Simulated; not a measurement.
**Ni: a trial structure relaxed**

Aim: relax Ni from this start, trigonal selenium type (P3_121, No. 152), and see where it ends.

Computed with an electronic-structure code (DFT r2SCAN, scalar-relativistic, plane waves, PAW, unless a step's input says otherwise).

## Step 1: The structure to begin with

It takes space group P3_121 (No. 152, trigonal). Conventional cell: a = 3.208 Å, b = 3.208 Å, c = 3.639 Å, α = 90.00°, β = 90.00°, γ = 120.00°. Ni (site symmetry 2) is surrounded by 2 Ni at 1.74 Å.

As a file:

```
Ni
1.0
     3.20774    0.00000    0.00000
    -1.60387    2.77798    0.00000
     0.00000    0.00000    3.63928
Ni
3
Direct
  0.22540 0.00000 0.33333
  0.00000 0.22540 0.66667
  0.77460 0.77460 0.00000
```

## Step 2: Quick check of gap, pressure and forces

Input file input.yaml:

```yaml
crystal:
  lattice:
    - [3.2077354665, 0.0, 0.0]
    - [-1.6038677333, 2.7779804027, 0.0]
    - [0.0, 0.0, 3.6392832653]
  atoms:
    - { symbol: Ni, position: [0.2254, 0.0, 0.3333333333], spin: 2.0 }
    - { symbol: Ni, position: [0.0, 0.2254, 0.6666666667], spin: 2.0 }
    - { symbol: Ni, position: [0.7746, 0.7746, 0.0], spin: 2.0 }
basis:
  ecutwfc: 500
kpoints:
  mp_grid: { grid: [6, 6, 6] }
hamiltonian:
  xc: r2scan
scf:
  occupations: { method: gaussian, width: 0.1 }
  lower_state_search: "off"
output:
  forces: true
  stress: true
  eigenvalues: true
  populations: true
magnetization:
  spin_polarized: true
```

Output, cut to the lines that bear on the results:

```text
Warning: RAYON_NUM_THREADS=4 ignored (pool sized by the plan → 4); use --threads N
[...]
Pseudopotentials: kind: paw
Pseudopotential: Ni, paw, valence charge 18, recommended cutoff 500 eV (meta_gga), Ni.paw
Functional definition: r2SCAN
[...]
Crystal: 3 atoms, lattice volume = 32.430 Å³
Basis set: ecut = 500 eV, 823 PW (Γ), exchange–correlation on 96×96×108 points (64 copies of the dense FFT grid, shifted against one another)
Bands: 36, of which v1, the nominal top of the filled ones, is band 27 counted from 1 (26 counted from 0)
Symmetry: 6 space group operations
Space group: P3121 (ITA 152), of the structure as read, at distance tolerance 3.2e-5 Å
[...]
Free energy (F): -17527.634285 eV
[...]
E sigma→0 (E₀):  -17527.626605 eV
Entropy (-TS):   -0.015359 eV (-5.120 meV/atom)
Fermi energy:    18.629659 eV
[...]
--- Forces (eV/Å), atoms counted from 1 ---
  atom   1  Ni    14.63418216     0.00000000     0.00000000
  atom   2  Ni    -7.31709108    12.67357351    -0.00000000
  atom   3  Ni    -7.31709108   -12.67357351    -0.00000000
[...]
--- Stress (GPa, compression-positive) ---
       69.183467       0.000000       0.000000
        0.000000      69.183467       0.000000
        0.000000       0.000000     151.071560
  P = ⅓ Tr σ = 96.4795 GPa (964.795 kbar)
--- Band table (eV; the first three rows and the last of 68) ---
[...]
--- Löwdin populations: 3 sites ---
  site symbol       q [e]    m [muB]
     0     Ni     17.7861     0.7909
     1     Ni     17.7861     0.7909
     2     Ni     17.7861     0.7909
  spilling = 0.011882 (of n_electrons = 54.000000)
```

Run time: 17 s. Hardware: 4 threads of an x86-64 CPU, shared host; peak memory 0.41 GiB.

By site:

```tsv
atom	moment in the atom's sphere (μB)	Löwdin electrons
Ni1	0.79	17.79
Ni2	0.79	17.79
Ni3	0.79	17.79
```

The Löwdin counts miss 0.64 of the 54 electrons, which the atomic orbitals do not span, so they are no charges.

The probe gives pressure 96.5 GPa, largest force 14.63 eV/Å, gap on this mesh none (metal). With stress or forces this large, a rough relaxation on a coarse mesh goes ahead of the careful one.

[end of part 1 of 2]
